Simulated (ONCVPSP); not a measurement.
**An ONCV potential for iridium, from input to tests**

Task: generate the file, and judge it by its errors in other configurations, its logarithmic derivatives, its ghosts and its cutoff.

Method: ONCVPSP 4.0.1, PBE, scalar-relativistic.

**1. Settings**

Typed settings, in words:

| Item | Value |
| --- | --- |
| element | iridium (Ir, Z = 77) |
| type | optimised norm-conserving Vanderbilt (ONCV) |
| frozen core | [Kr] 4d10 |
| valence charge | 31 |
| reference configuration | 4f14 5s2 5p6 5d7 6s2 |
| partial waves | 5s+6s: rc 1.55 bohr, ncon 3, nbas 8, qcut 8.7 1/bohr, 2 projectors; 5p: rc 1.30 bohr, ncon 3, nbas 8, qcut 7.4 1/bohr, 3 projectors, debl 0.9 Ha; 5d: rc 1.45 bohr, ncon 4, nbas 7, qcut 5.6 1/bohr, 2 projectors, debl 3.2 Ha; 4f: rc 0.60 bohr, ncon 3, nbas 8, qcut 24.9 1/bohr, 2 projectors, debl 3.2 Ha |
| local potential | polynomial inside 0.55 bohr (lpopt 4, dvloc0 1 Ha) |
| core correction | Teter function, fcfact 1.75, rcfact 1.5 |

An earlier all-electron run gives the scale for the radii.

All-electron outer shells of the reference configuration (PBE, scalar-relativistic, ld1.x):

| shell | level (eV) | outermost node (bohr) | outermost maximum (bohr) |
| --- | --- | --- | --- |
| 4d | -290.99 | 0.21 | 0.42 |
| 5s | -97.99 | 0.50 | 0.89 |
| 4f | -62.19 | – | 0.39 |
| 5p | -54.70 | 0.54 | 1.01 |
| 5d | -7.15 | 0.59 | 1.29 |
| 6s | -6.33 | 1.17 | 2.38 |
| 6p | -1.22 | 1.39 | 3.47 |

**2. The generation run**

Ir.dat reads:

```
# ATOM AND REFERENCE CONFIGURATION
# atsym  z   nc   nv     iexc    psfile
  Ir 77.00    9    5        4      upf
#
#   n    l    f
    1    0    2.00
    2    0    2.00
    2    1    6.00
    3    0    2.00
    3    1    6.00
    3    2   10.00
    4    0    2.00
    4    1    6.00
    4    2   10.00
    4    3   14.00
    5    0    2.00
    5    1    6.00
    5    2    7.00
    6    0    2.00
#
# PSEUDOPOTENTIAL AND OPTIMIZATION
# lmax
    3
#
#   l,   rc,      ep,       ncon, nbas, qcut
    0    1.55    0.00    3    8    8.70
    1    1.30    0.00    3    8    7.40
    2    1.45    0.00    4    7    5.60
    3    0.60    0.00    3    8   24.90
#
# LOCAL POTENTIAL
# lloc, lpopt,  rc(5),   dvloc0
    4    4    0.55    1.00
#
# VANDERBILT-KLEINMAN-BYLANDER PROJECTORs
# l, nproj, debl
    0    2    1.70
    1    3    0.90
    2    2    3.20
    3    2    3.20
#
# MODEL CORE CHARGE
# icmod, fcfact, rcfact
    3    1.75    1.50
#
# LOG DERIVATIVE ANALYSIS
# epsh1, epsh2, depsh
   -5.00    5.00    0.04
#
# OUTPUT GRID
# rlmax, drl
    6.00    0.01
#
# TEST CONFIGURATIONS
# ncnf
    4
# nvcnf
#   n    l    f
    5
    4    3   14.00
    5    0    2.00
    5    1    6.00
    5    2    7.00
    6    0    1.00
#
    5
    4    3   14.00
    5    0    2.00
    5    1    6.00
    5    2    7.00
    6    0    0.00
#
    5
    4    3   14.00
    5    0    2.00
    5    1    6.00
    5    2    6.00
    6    0    0.00
#
    5
    4    3   14.00
    5    0    2.00
    5    1    5.00
    5    2    7.00
    6    0    2.00
#
```

Launch:

```
$ oncvpsp.x < Ir.dat > Ir.out
```

Output in Ir.out (without the consistency checks and plot data):

```text
ONCVPSP  (Optimized Norm-Conservinng Vanderbilt PSeudopotential)
scalar-relativistic version 4.0.1

#   n    l    f        energy (Ha)
    1    0    2.00    -2.7980481E+03
    2    0    2.00    -4.8946590E+02
    2    1    6.00    -4.2516168E+02
    3    0    2.00    -1.1448287E+02
    3    1    6.00    -9.5683617E+01
    3    2   10.00    -7.5010334E+01
    4    0    2.00    -2.4423332E+01
    4    1    6.00    -1.8259112E+01
    4    2   10.00    -1.0693580E+01
    4    3   14.00    -2.2855007E+00
    5    0    2.00    -3.6009185E+00
    5    1    6.00    -2.0101431E+00
    5    2    7.00    -2.6266829E-01
    6    0    2.00    -2.3267220E-01

Reference configufation results
  iterations    27
  all-electron total energy (Ha)   -1.78275495D+04

Begin loop to  construct optimized pseudo wave functions
and semi-local pseudopoentials for all angular momenta

Calculating optimized projector #   1

 for l=   0

    Fraction of norm inside rc  0.950193
    Optimizing pswf for qcut=   8.70 a_B^-1,  ecut=  37.88 Ha
    Residual kinetic energy error=  4.32D-07 Ha

    Energy error per electron        Cutoff
         Ha          eV             Ha
         0.01000     0.27211       20.14
         0.00100     0.02721       25.55
         0.00010     0.00272       29.94
         0.00001     0.00027       33.23

Calculating optimized projector #   2

 for l=   0

    Fraction of norm inside rc  0.062478
    Optimizing pswf for qcut=   8.70 a_B^-1,  ecut=  37.88 Ha
    Residual kinetic energy error=  2.89D-07 Ha

    Energy error per electron        Cutoff
         Ha          eV             Ha
         0.01000     0.27211       16.43
         0.00100     0.02721       23.54
         0.00010     0.00272       28.83
         0.00001     0.00027       32.67

WARNING wellstate: negative energy specified for n= 6 l=  1
WARNING scattering state with energy  0.25000000
WARNING will be used for the first projector

   Wellstate for l =  1  n =  6
     eigenvalue =   0.2500
     asymptotic potential =   0.7500
     half-point radius =  3.5140

   Wellstate for l =  1  n =  7
     eigenvalue =   1.1500
     asymptotic potential =   1.6500
     half-point radius =  4.2386

Calculating optimized projector #   1

 for l=   1

    Fraction of norm inside rc  0.705631
    Optimizing pswf for qcut=   7.39 a_B^-1,  ecut=  27.33 Ha
    Residual kinetic energy error=  5.15D-04 Ha

    Energy error per electron        Cutoff
         Ha          eV             Ha
         0.01000     0.27211       16.13
         0.00100     0.02721       24.99
         0.00010     0.00272      118.14
         0.00001     0.00027      218.61

Calculating optimized projector #   2

 for l=   1

    Fraction of norm inside rc  0.064652
    Optimizing pswf for qcut=   7.39 a_B^-1,  ecut=  27.33 Ha
    Residual kinetic energy error=  1.94D-04 Ha

    Energy error per electron        Cutoff
         Ha          eV             Ha
         0.01000     0.27211        9.22
         0.00100     0.02721       22.29
         0.00010     0.00272       30.69
         0.00001     0.00027       85.94

Calculating optimized projector #   3

 for l=   1

    Fraction of norm inside rc  0.042181
    Optimizing pswf for qcut=   7.39 a_B^-1,  ecut=  27.33 Ha
    Residual kinetic energy error=  2.27D-04 Ha

    Energy error per electron        Cutoff
         Ha          eV             Ha
         0.01000     0.27211        9.36
         0.00100     0.02721       22.61
         0.00010     0.00272       30.98
         0.00001     0.00027       76.49

   Wellstate for l =  2  n =  7
     eigenvalue =   2.9373
     asymptotic potential =   3.4373
     half-point radius =  3.2555

Calculating optimized projector #   1

 for l=   2

    Fraction of norm inside rc  0.422337
    Optimizing pswf for qcut=   5.60 a_B^-1,  ecut=  15.68 Ha
    Residual kinetic energy error=  2.85D-03 Ha

    Energy error per electron        Cutoff
         Ha          eV             Ha
         0.01000     0.27211       13.52
         0.00100     0.02721       17.56
         0.00010     0.00272       34.96
         0.00001     0.00027       67.75

Calculating optimized projector #   2

 for l=   2

    Fraction of norm inside rc  0.085211
    Optimizing pswf for qcut=   5.60 a_B^-1,  ecut=  15.68 Ha
    Residual kinetic energy error=  5.94D-03 Ha

    Energy error per electron        Cutoff
         Ha          eV             Ha
         0.01000     0.27211       14.66
         0.00100     0.02721       18.83
         0.00010     0.00272       31.99
         0.00001     0.00027       53.63

   Wellstate for l =  3  n =  5
     eigenvalue =   0.9145
     asymptotic potential =   1.4145
     half-point radius =  3.9874

Calculating optimized projector #   1

 for l=   3

    Fraction of norm inside rc  0.680453
    Optimizing pswf for qcut=  24.90 a_B^-1,  ecut= 309.94 Ha
    Residual kinetic energy error=  2.20D-04 Ha

    Energy error per electron        Cutoff
         Ha          eV             Ha
         0.01000     0.27211      258.09
         0.00100     0.02721      288.16
         0.00010     0.00272      483.09
         0.00001     0.00027     1335.76

Calculating optimized projector #   2

 for l=   3

    Fraction of norm inside rc  0.008652
    Optimizing pswf for qcut=  24.90 a_B^-1,  ecut= 309.94 Ha
    Residual kinetic energy error=  5.99D-06 Ha

    Energy error per electron        Cutoff
         Ha          eV             Ha
         0.01000     0.27211      185.59
         0.00100     0.02721      236.67
         0.00010     0.00272      274.12
         0.00001     0.00027      303.13

Construct Vanderbilt / Kleinmman-Bylander projectors

B matrix Hermiticity error, ll=   0
   1   2    5.4846E-04

  Orthonormal projector coefficients  3.3514E+01  2.1125E+00

B matrix Hermiticity error, ll=   1
   1   2    3.7231E-04
   1   3   -4.5379E-04
   2   3    5.1135E-05

  Orthonormal projector coefficients  3.8852E+01  1.3221E+01  2.2528E+00

B matrix Hermiticity error, ll=   2
   1   2   -3.9857E-04

  Orthonormal projector coefficients  1.7064E+01  1.2399E+00

B matrix Hermiticity error, ll=   3
   1   2    5.6588E-04

  Orthonormal projector coefficients -5.5175E+01 -1.4063E+01

Model core correction analysis
  based on d2Exc/dn_idn_j

d2excae - all-electron derivatives

   -2.847436D-02   -1.125081D-02   -7.704107D-03   -2.906509D-03
   -8.585875D-04
   -1.125068D-02   -2.973785D-02   -2.570525D-02   -1.240757D-02
   -1.616962D-03
   -7.704039D-03   -2.570529D-02   -2.535817D-02   -1.571794D-02
   -2.377589D-03
   -2.906497D-03   -1.240762D-02   -1.571798D-02   -1.770819D-02
   -1.046542D-02
   -8.585848D-04   -1.616905D-03   -2.377368D-03   -1.046429D-02
   -2.354895D-02

d2excps - pseudofunction derivatives with no core correction

   -5.473060D-02   -1.768301D-02   -1.052982D-02   -3.040443D-03
   -1.444918D-03
   -1.768299D-02   -2.912791D-02   -2.562433D-02   -1.285006D-02
   -1.651567D-03
   -1.052981D-02   -2.562437D-02   -2.552355D-02   -1.612969D-02
   -2.429437D-03
   -3.040441D-03   -1.285013D-02   -1.612974D-02   -1.794078D-02
   -1.050685D-02
   -1.444931D-03   -1.651517D-03   -2.429216D-03   -1.050572D-02
   -2.355178D-02

rms 2nd derivative error    5.621528E-03

rmatch, rhocmatch    0.6169   60.0661

Teter function model core charge with specified parameters

d2excps - pseudofunction derivatives with core correction

   -4.564635D-02   -1.477324D-02   -9.046840D-03   -2.749180D-03
   -1.176340D-03
   -1.477320D-02   -2.628187D-02   -2.378523D-02   -1.237246D-02
   -1.436895D-03
   -9.046800D-03   -2.378522D-02   -2.432927D-02   -1.582797D-02
   -2.295927D-03
   -2.749169D-03   -1.237249D-02   -1.582801D-02   -1.788036D-02
   -1.047272D-02
   -1.176343D-03   -1.436832D-03   -2.295704D-03   -1.047159D-02
   -2.353376D-02

rms 2nd derivative error    3.709775E-03

Pseudoatom total energy -487.122548

Diagnostic tests using Vanderbilt-Kleinman-Bylander pseudopotentials
  1 or more projectors used as specified by nproj input data

   l    rcore       rmatch      e in        delta e   norm test  slope test

   0   1.5591839   1.6065241  -3.6009185   0.0000102   1.0002695   1.0002582
   0   1.5591839   1.6065241  -0.2326722   0.0000080   1.0000601   1.0000410

   1   1.3030405   1.3426037  -2.0101431   0.0001188   1.0002166   1.0003331
   1   1.3030405   1.3426037   0.2500000   0.0000319   1.0005292   1.0005292
   1   1.3030405   1.3426037   1.1500000  -0.0000110   1.0005945   1.0005945

   2   1.4511810   1.4952420  -0.2626683   0.0000048   1.0000854   1.0001005
   2   1.4511810   1.4952420   2.9373317   0.0000090   1.0005627   1.0005627

   3   0.6023077   0.6205951  -2.2855007  -0.0001047   1.0007156   1.0004246
   3   0.6023077   0.6205951   0.9144993  -0.0005084   1.0012755   1.0012755

 Testing for bound ghosts
   n   l    E NL Schr. Eq   E Basis Diag.   E Cutoff

       0                      -21.654111    108.87  WARNING - GHOST(-)
   1   0       -3.600908       -3.600814    108.87
   2   0       -0.232664       -0.174843    108.87

   2   1       -2.010024       -2.009996    232.79

   3   2       -0.262663       -0.251918    122.18

   4   3       -2.285605       -2.271186   1070.84

 Testing for highly-localized positive-energy ghosts
       l    <radius>/rc     E Basis Diag.   E Cutoff

       1        0.230738        4.245290    232.79  WARNING - GHOST(+)

       2        0.591044        9.006777    122.18  WARNING - GHOST(+)

Test configuration 0

   n   l     f        eae           eps        diff
   1   0  2.0000-2798.04809588
   2   0  2.0000 -489.46589911
   2   1  6.0000 -425.16167727
   3   0  2.0000 -114.48286607
   3   1  6.0000  -95.68361679
   3   2 10.0000  -75.01033426
   4   0  2.0000  -24.42333224
   4   1  6.0000  -18.25911217
   4   2 10.0000  -10.69358011
   4   3 14.0000   -2.28550074   -2.28560546   -1.05D-04
   5   0  2.0000   -3.60091853   -3.60090831    1.02D-05
   5   1  6.0000   -2.01014307   -2.01002431    1.19D-04
   5   2  7.0000   -0.26266829   -0.26266347    4.83D-06
   6   0  2.0000   -0.23267220   -0.23266425    7.95D-06

    Total energies and differences
      AE_ref= -1.78275495D+04  AE_tst= -1.78275495D+04  dif=  0.00D+00
      PS_ref= -4.87122548D+02  PS_tst= -4.87122548D+02  dif= -1.02D-12
      PSP excitation error=  1.02D-12

Test configuration 1

   n   l     f        eae           eps        diff
   1   0  2.0000-2798.35470907
   2   0  2.0000 -489.77016094
   2   1  6.0000 -425.46599407
   3   0  2.0000 -114.78754322
   3   1  6.0000  -95.98829847
   3   2 10.0000  -75.31483082
   4   0  2.0000  -24.72827796
   4   1  6.0000  -18.56402584
   4   2 10.0000  -10.99838306
   4   3 14.0000   -2.59031417   -2.59323943   -2.93D-03
   5   0  2.0000   -3.90655020   -3.90716408   -6.14D-04
   5   1  6.0000   -2.31690693   -2.31698703   -8.01D-05
   5   2  7.0000   -0.56312981   -0.56306255    6.73D-05
   6   0  1.0000   -0.49856597   -0.49863756   -7.16D-05

    Total energies and differences
      AE_ref= -1.78275495D+04  AE_tst= -1.78271865D+04  dif=  3.63D-01
      PS_ref= -4.87122548D+02  PS_tst= -4.86759312D+02  dif=  3.63D-01
      PSP excitation error= -1.59D-04

Test configuration 2

   n   l     f        eae           eps        diff
   1   0  2.0000-2798.70196854
   2   0  2.0000 -490.11424978
   2   1  6.0000 -425.81016652
   3   0  2.0000 -115.13187023
   3   1  6.0000  -96.33263159
   3   2 10.0000  -75.65896240
   4   0  2.0000  -25.07279106
   4   1  6.0000  -18.90848291
   4   2 10.0000  -11.34267453
   4   3 14.0000   -2.93449682   -2.94105786   -6.56D-03
   5   0  2.0000   -4.25079574   -4.25227819   -1.48D-03
   5   1  6.0000   -2.66153524   -2.66191710   -3.82D-04
   5   2  7.0000   -0.89701874   -0.89689614    1.23D-04

    Total energies and differences
      AE_ref= -1.78275495D+04  AE_tst= -1.78265445D+04  dif=  1.01D+00
      PS_ref= -4.87122548D+02  PS_tst= -4.86116977D+02  dif=  1.01D+00
      PSP excitation error= -5.23D-04

Test configuration 3

   n   l     f        eae           eps        diff
   1   0  2.0000-2799.22383653
   2   0  2.0000 -490.63795303
   2   1  6.0000 -426.33388224
   3   0  2.0000 -115.65307094
   3   1  6.0000  -96.85382859
   3   2 10.0000  -76.18063118
   4   0  2.0000  -25.59267880
   4   1  6.0000  -19.42831770
   4   2 10.0000  -11.86248919
   4   3 14.0000   -3.45341320   -3.45631006   -2.90D-03
   5   0  2.0000   -4.76140101   -4.76230085   -9.00D-04
   5   1  6.0000   -3.16226565   -3.16243983   -1.74D-04
   5   2  6.0000   -1.35549971   -1.35538846    1.11D-04

    Total energies and differences
      AE_ref= -1.78275495D+04  AE_tst= -1.78254221D+04  dif=  2.13D+00
      PS_ref= -4.87122548D+02  PS_tst= -4.84994509D+02  dif=  2.13D+00
      PSP excitation error= -6.15D-04

Test configuration 4

   n   l     f        eae           eps        diff
   1   0  2.0000-2798.61082411
   2   0  2.0000 -490.00795595
   2   1  6.0000 -425.70542145
   3   0  2.0000 -115.01713663
   3   1  6.0000  -96.21808707
   3   2 10.0000  -75.54447164
   4   0  2.0000  -24.95643387
   4   1  6.0000  -18.79220007
   4   2 10.0000  -11.22584531
   4   3 14.0000   -2.81362920   -2.81817723   -4.55D-03
   5   0  2.0000   -4.09666802   -4.10035125   -3.68D-03
   5   1  5.0000   -2.48699279   -2.48861682   -1.62D-03
   5   2  7.0000   -0.67984127   -0.67961260    2.29D-04
   6   0  2.0000   -0.54674976   -0.54692901   -1.79D-04

    Total energies and differences
      AE_ref= -1.78275495D+04  AE_tst= -1.78253098D+04  dif=  2.24D+00
      PS_ref= -4.87122548D+02  PS_tst= -4.84879601D+02  dif=  2.24D+00
      PSP excitation error= -3.17D-03
```

Run time: 7 s. Hardware: 1 thread of Intel Xeon Platinum 8488C, shared host.

The projector energies used in the p channel were -2.010, 0.250, 1.150 Ha; the program set a typed value aside.

Partial waves on a coarse radial grid (AE all-electron, PS pseudo):

| r (bohr) | 5d AE | 5d PS |
| --- | --- | --- |
| 0.078 | 0.2180 | 0.0010 |
| 0.155 | 0.1738 | 0.0076 |
| 0.232 | -0.1301 | 0.0245 |
| 0.310 | -0.3469 | 0.0550 |
| 0.388 | -0.3806 | 0.1008 |
| 0.465 | -0.2795 | 0.1610 |
| 0.542 | -0.1101 | 0.2347 |
| 0.620 | 0.0819 | 0.3206 |
| 0.698 | 0.2649 | 0.4133 |
| 0.775 | 0.4227 | 0.5059 |
| 0.852 | 0.5525 | 0.5938 |
| 0.930 | 0.6547 | 0.6723 |
| 1.008 | 0.7300 | 0.7360 |
| 1.085 | 0.7810 | 0.7825 |
| 1.162 | 0.8126 | 0.8127 |
| 1.240 | 0.8285 | 0.8284 |
| 1.318 | 0.8316 | 0.8315 |
| 1.395 | 0.8248 | 0.8247 |
| 1.472 | 0.8105 | 0.8105 |
| 1.550 | 0.7905 | 0.7905 |
| 1.628 | 0.7664 | 0.7664 |
| 1.705 | 0.7400 | 0.7399 |
| 1.782 | 0.7117 | 0.7117 |
| 1.860 | 0.6821 | 0.6821 |
| 1.938 | 0.6521 | 0.6520 |
| 2.015 | 0.6224 | 0.6224 |

Densities times 4π (e/bohr³); a dash where the program caps the true core:

| r (bohr) | pseudo valence | true core | model core |
| --- | --- | --- | --- |
| 0.078 | 3.051 | – | 102.8 |
| 0.232 | 158.8 | 1248 | 86.07 |
| 0.388 | 228.6 | 353.3 | 59.7 |
| 0.542 | 87.2 | 120.7 | 34.14 |
| 0.698 | 41.32 | 26.66 | 15.47 |
| 0.852 | 24.47 | 5.254 | 5.409 |
| 1.008 | 16.12 | 0.984 | 1.3 |
| 1.162 | 10.68 | 0.1885 | 0.1801 |
| 1.318 | 6.726 | 0.03587 | 0.005284 |
| 1.472 | 4.225 | 0.007062 | 0.001566 |
| 1.628 | 2.697 | 0.00138 | 0.001507 |
| 1.782 | 1.791 | 0.0002795 | 0.0001043 |
| 1.938 | 1.224 | 5.618e-05 | 6.03e-05 |

**3. Transferability, from the output's test configurations**

Excitation and ionisation energies from 4f14 5s2 5p6 5d7 6s2, with the error of the potential.

| valence configuration | charge | ΔE all-electron (eV) | error AE − PS (meV) |
| --- | --- | --- | --- |
| 4f14 5s2 5p6 5d7 6s1 | +1 | 9.880 | -4.3 |
| 4f14 5s2 5p6 5d7 6s0 | +2 | 27.349 | -14 |
| 4f14 5s2 5p6 5d6 6s0 | +3 | 57.890 | -17 |
| 4f14 5s2 5p5 5d7 6s2 | +1 | 60.947 | -86 |

**4. Logarithmic derivatives**

Taken from the files of the generation run. The phase is arctan(r·R′/R) of the radial function R, unwrapped, with energies in Ha. A pole is an energy at which the radial function vanishes at the test radius. The pseudo phase is shifted by a multiple of π to meet the all-electron one at the reference energy. Levels narrower than the energy grid can be missing from the poles. The last column is the largest difference on the grid between −0.5 and +0.5 Ha.

```tsv
channel	radius (bohr)	reference (Ha)	poles AE	poles PS	window around the reference with phases within 0.05 rad (Ha)	largest difference near zero (rad)
s	1.58	-0.23	-3.09	-3.09	the whole range	0.000
p	1.32	-2.01	0.61	0.61, 4.24	below 4.2	0.000
d	1.47	-0.26	2.52	2.52	the whole range	0.000
f	0.61	-2.29	4.72	4.72	the whole range	0.000
```

Phases (rad) along the scan:

| E (Ha) | f AE | f PS | p AE | p PS |
| --- | --- | --- | --- | --- |
| -4.96 | -0.580 | -0.580 | 0.912 | 0.912 |
| -4.48 | -0.704 | -0.704 | 0.739 | 0.739 |
| -4.00 | -0.815 | -0.815 | 0.447 | 0.448 |
| -3.52 | -0.912 | -0.912 | -0.021 | -0.020 |
| -3.04 | -0.997 | -0.997 | -0.551 | -0.551 |
| -2.56 | -1.071 | -1.071 | -0.932 | -0.931 |
| -2.08 | -1.135 | -1.135 | -1.158 | -1.158 |
| -1.60 | -1.191 | -1.191 | -1.297 | -1.297 |
| -1.12 | -1.240 | -1.240 | -1.389 | -1.389 |
| -0.64 | -1.284 | -1.284 | -1.456 | -1.456 |
| -0.16 | -1.323 | -1.323 | -1.507 | -1.507 |
| 0.32 | -1.358 | -1.358 | -1.549 | -1.549 |
| 0.80 | -1.389 | -1.389 | -1.585 | -1.585 |
| 1.28 | -1.418 | -1.418 | -1.617 | -1.617 |
| 1.76 | -1.444 | -1.444 | -1.647 | -1.647 |
| 2.24 | -1.468 | -1.468 | -1.677 | -1.677 |
| 2.72 | -1.491 | -1.491 | -1.707 | -1.707 |
| 3.20 | -1.512 | -1.512 | -1.740 | -1.740 |
| 3.68 | -1.532 | -1.532 | -1.776 | -1.777 |
| 4.16 | -1.550 | -1.550 | -1.820 | -1.822 |
| 4.64 | -1.568 | -1.568 | -1.873 | -5.013 |

**5. Plane-wave cutoff and ghosts**

From the same output: the cutoffs (Ha) at which the residual kinetic energy of the hardest occupied pseudo-wave falls to 1 and 0.1 mHa per electron are 288 Ha and 483 Ha.

The program's own ghost test: GHOST(-) flagged for s at -589.2 eV; GHOST(+) flagged for p at 115.5 eV, d at 245.1 eV.

Cutoff (Ha) at which the first wave of each channel reaches a given error (Ha per electron):

| error | s | p | d | f |
| --- | --- | --- | --- | --- |
| 1.0e-02 | 20.1 | 16.1 | 13.5 | 258.1 |
| 3.2e-03 | 23.1 | 21.5 | 15.5 | 274.2 |
| 1.0e-03 | 25.6 | 25.0 | 17.6 | 288.2 |
| 3.2e-04 | 28.0 | 38.1 | 27.2 | 303.8 |
| 1.0e-04 | 29.9 | 118.1 | 35.0 | 483.1 |
| 3.2e-05 | 31.8 | 144.1 | 58.5 | 882.9 |
| 1.0e-05 | 33.2 | 218.6 | 67.7 | 1335.8 |

**6. Outcome**

| quantity | value |
| --- | --- |
| cutoffs for 1 and 0.1 mHa per electron, occupied waves | 288 Ha and 483 Ha |
| bound ghosts | s at -589.24 eV |
| GHOST(+) flags | p at 116 eV, d at 245 eV |
| largest test error (AE − PS) | -86 meV, for 4f14 5s2 5p5 5d7 6s2 |
| largest phase difference near zero energy, channels read | 0.000 rad |
| rms error of d²Exc/dn², without and with the model core | 5.62 and 3.71 mHa |
| projector energies reset by the program | p: -2.010, 0.250, 1.150 Ha |

What this shows: A bound ghost (s) makes it unfit for use: electrons can fall into a state that the atom doesn't have. The worst unpolarised test, 4f14 5s2 5p5 5d7 6s2, is off by 86 meV on 60.9 eV; by total energies transferability rates as fair. That test lies far up in energy; among those under 40 eV, nearer to bonding, the largest error is 14 meV. By its cutoff, 288 Ha for the looser tolerance, it is very hard. At the looser tolerance the 4f wave is the slowest; 5s needs 26 Ha. Near zero energy the phases of the channels with partial waves agree within 0.001 rad. The program also flags highly localised states, GHOST(+) (p, d).
